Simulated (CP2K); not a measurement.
# GFN0-xTB run of CH9AlBNSi (SMILES [BH2][Al]([SiH3])[CH2]N)

What is the energy difference between two shapes of CH9AlBNSi at GFN0-xTB? 

The results are computed with CP2K 2026.2.

3 further runs of the same task are left out: 1 that didn't finish, 2 set aside as unsound or not needed.

## Step 1: The system as given

The species is CH9AlBNSi (14 atoms), meant as a singlet with charge 0. As SMILES, `[BH2][Al]([SiH3])[CH2]N`. The shape comes from a force field and isn't a relaxed structure. This is one conformer, not always the lowest.

Bond lengths: B1–Al2 2.030 Å, Al2–Si3 2.326 Å, Al2–C4 2.004 Å, C4–N5 1.471 Å, B1–H6 1.246 Å, B1–H7 1.162 Å, Si3–H8 1.512 Å, Si3–H9 1.479 Å, Si3–H10 1.507 Å, C4–H11 1.027 Å, C4–H12 1.141 Å, N5–H13 1.095 Å, N5–H14 1.055 Å. Some angles: B1–Al2–Si3 118.7°, B1–Al2–C4 123.6°, Si3–Al2–C4 117.8°, Al2–C4–N5 112.2°, Al2–B1–H6 118.4°, Al2–B1–H7 122.7°, Al2–Si3–H8 111.3°, Al2–Si3–H9 111.3°, Al2–Si3–H10 110.6°, Al2–C4–H11 111.4°.

## Step 2: A single-point energy at GFN0-xTB

Input file molecule.xyz:

```xyz
14

B     -1.630300    -0.263400     1.599400
Al    -0.090100    -0.308800     0.278300
Si     2.026400    -0.884200     1.052000
C     -0.285600     0.132100    -1.666900
N     -0.859900     1.469600    -1.878300
H     -2.750400     0.097000     1.190200
H     -1.489500    -0.461600     2.735200
H      3.048200    -0.848200    -0.062500
H      2.020400    -2.216500     1.694300
H      2.484100     0.084100     2.111800
H      0.600000     0.005800    -2.170400
H     -1.063100    -0.598500    -2.071600
H     -1.816000     1.602200    -1.361700
H     -0.207100     2.161300    -1.421100
```

Input file mol.inp:

```
&GLOBAL
 PROJECT_NAME mol
 RUN_TYPE ENERGY
 PRINT_LEVEL MEDIUM
&END GLOBAL

&FORCE_EVAL
 METHOD QUICKSTEP
 &DFT
  CHARGE 0
  MULTIPLICITY 1
  &QS
   METHOD XTB
   EPS_DEFAULT 1.0E-10
   &XTB
    GFN_TYPE 0
    CHECK_ATOMIC_CHARGES F
   &END XTB
  &END QS
  &POISSON
   PERIODIC NONE
   POISSON_SOLVER ANALYTIC
  &END POISSON
  &SCF
   SCF_GUESS ATOMIC
   EPS_SCF 1.0E-06
   MAX_SCF 150
   ADDED_MOS 8
   &DIAGONALIZATION
    ALGORITHM STANDARD
   &END DIAGONALIZATION
   &MIXING
    METHOD DIRECT_P_MIXING
    ALPHA 0.4
   &END MIXING
   &SMEAR ON
    METHOD FERMI_DIRAC
    ELECTRONIC_TEMPERATURE [K] 300
   &END SMEAR
  &END SCF
  &PRINT
   &MOMENTS
    PERIODIC F
    REFERENCE COM
    MAX_MOMENT 1
   &END MOMENTS
   &MO ON
    ENERGIES T
    OCCUPATION_NUMBERS T
    NDIGITS 6
    &EACH
     QS_SCF 0
    &END EACH
    ADD_LAST NUMERIC
   &END MO
   &HIRSHFELD OFF
   &END HIRSHFELD
  &END PRINT
 &END DFT
 &SUBSYS
  &CELL
   ABC [angstrom] 17.8 16.4 16.9
   PERIODIC NONE
  &END CELL
  &TOPOLOGY
   COORD_FILE_NAME molecule.xyz
   COORD_FILE_FORMAT XYZ
   &CENTER_COORDINATES
   &END CENTER_COORDINATES
  &END TOPOLOGY
 &END SUBSYS
&END FORCE_EVAL
```

Command:

```console
$ OMP_NUM_THREADS=1 cp2k.psmp -i mol.inp > mol.out 2>&1
```

What it wrote (excerpt; [...] marks lines left out):

```text
CP2K| version string:                                       CP2K version 2026.2
[...]
 GLOBAL| Method name                                                        CP2K
[...]
 GLOBAL| Run type                                                         ENERGY
[...]
                             - Atoms:                                         14
[...]
                             - Spherical basis functions:                     48
[...]
 Number of electrons:                                                         28
[...]
  Fermi energy:                                                -0.32873051450084
[...]
 TB_DIPOLE| Moment [Debye]         -3.05916427      -0.69773274       3.90607470
 TB_DIPOLE| Derivative [a.u.]       0.00000000       0.00000000       0.00000000
[...]
 ENERGY| Total FORCE_EVAL ( QS ) energy [hartree]            -14.356464310547759
[...]
```

It took 0.99 s on 1 thread of Intel Xeon 6975P-C (Granite Rapids), shared host; peak memory 0.19 GiB.

## Step 3: The distorted shape at the same level

Input file molecule.xyz:

```xyz
14

B     -1.580097    -0.251468     1.607441
Al    -0.152806    -0.253692     0.260060
Si     1.923647    -0.921402     1.029604
C     -0.355455     0.175572    -1.565340
N     -0.795214     1.504264    -1.900661
H     -2.860249     0.115901     1.166151
H     -1.522715    -0.485513     2.778816
H      3.010714    -0.807093    -0.051727
H      2.043056    -2.235502     1.677213
H      2.508031     0.054753     2.134303
H      0.676473     0.030957    -2.140186
H     -1.063286    -0.588019    -2.088123
H     -1.842452     1.596541    -1.328824
H     -0.222196     2.195074    -1.477829
```

Input file qs.inp:

```
&FORCE_EVAL
   METHOD QS
   &DFT
      CHARGE 0
      MULTIPLICITY 1
      &QS
         METHOD XTB
         EPS_DEFAULT 1.0E-10
         &XTB
            GFN_TYPE 0
            CHECK_ATOMIC_CHARGES F
         &END XTB
      &END QS
      &POISSON
         PERIODIC NONE
         POISSON_SOLVER ANALYTIC
      &END POISSON
      &SCF
         SCF_GUESS ATOMIC
         EPS_SCF 1.0E-06
         MAX_SCF 150
         ADDED_MOS 8
         &DIAGONALIZATION
            ALGORITHM STANDARD
         &END DIAGONALIZATION
         &MIXING
            METHOD DIRECT_P_MIXING
            ALPHA 0.4
         &END MIXING
         &SMEAR ON
            METHOD FERMI_DIRAC
            ELECTRONIC_TEMPERATURE [K] 300
         &END SMEAR
      &END SCF
      &PRINT
         &MOMENTS
            PERIODIC F
            REFERENCE COM
            MAX_MOMENT 1
         &END MOMENTS
         &MO ON
            ENERGIES T
            OCCUPATION_NUMBERS T
            NDIGITS 6
            &EACH
               QS_SCF 0
            &END EACH
            ADD_LAST NUMERIC
         &END MO
         &HIRSHFELD OFF
         &END HIRSHFELD
      &END PRINT
   &END DFT
   &SUBSYS
      &CELL
         ABC [angstrom] 17.9 16.4 16.9
         PERIODIC NONE
      &END CELL
      &TOPOLOGY
         COORD_FILE_NAME molecule.xyz
         COORD_FILE_FORMAT XYZ
         &CENTER_COORDINATES
         &END CENTER_COORDINATES
      &END TOPOLOGY
   &END SUBSYS
&END FORCE_EVAL

&GLOBAL
   PROJECT_NAME qs
   RUN_TYPE ENERGY
   PRINT_LEVEL MEDIUM
&END GLOBAL
```

Command:

```console
$ OMP_NUM_THREADS=1 cp2k.psmp -i qs.inp -o qs.out
```

What it wrote (excerpt; [...] marks lines left out):

```text
CP2K| version string:                                       CP2K version 2026.2
[...]
 GLOBAL| Method name                                                        CP2K
[...]
 GLOBAL| Run type                                                         ENERGY
[...]
                             - Atoms:                                         14
[...]
                             - Spherical basis functions:                     48
[...]
 Number of electrons:                                                         28
[...]
  Fermi energy:                                                -0.33305519984514
[...]
 TB_DIPOLE| Moment [Debye]         -3.05879754      -0.71667641       2.71594098
 TB_DIPOLE| Derivative [a.u.]       0.00000000       0.00000000       0.00000000
[...]
 ENERGY| Total FORCE_EVAL ( QS ) energy [hartree]            -14.330534983387279
[...]
```

Run time: 1 s. Hardware: 1 thread of Intel Xeon 6975P-C (Granite Rapids), shared host; peak memory 0.19 GiB.

## Step 4: Outcome

At GFN0-xTB:

| quantity | value |
| --- | --- |
| first shape: total energy | -14.35646 Eh |
| first shape: dipole moment (from atomic charges alone) | 5.01 D |
| first shape: HOMO energy | -9.53 eV |
| first shape: LUMO energy | -8.36 eV |
| first shape: HOMO–LUMO gap | 1.17 eV |
| first shape: dispersion energy | -10.10 kJ/mol |
| distorted shape: total energy | -14.33053 Eh |
| distorted shape: dipole moment (from atomic charges alone) | 4.15 D |
| distorted shape: HOMO energy | -9.65 eV |
| distorted shape: LUMO energy | -8.48 eV |
| distorted shape: HOMO–LUMO gap | 1.16 eV |
| distorted shape: dispersion energy | -10.20 kJ/mol |
| energy change with the atoms displaced | 0.706 eV |

**Reading.** With the atoms displaced the energy rises by 0.71 eV (16.3 kcal/mol). The first shape isn't relaxed at this level, so the change isn't measured from a minimum. The dipole (first shape) comes from point charges on the atoms alone, without atomic dipoles, so it is partial. The dipole (distorted shape) comes from point charges on the atoms alone, without atomic dipoles, so it is partial.
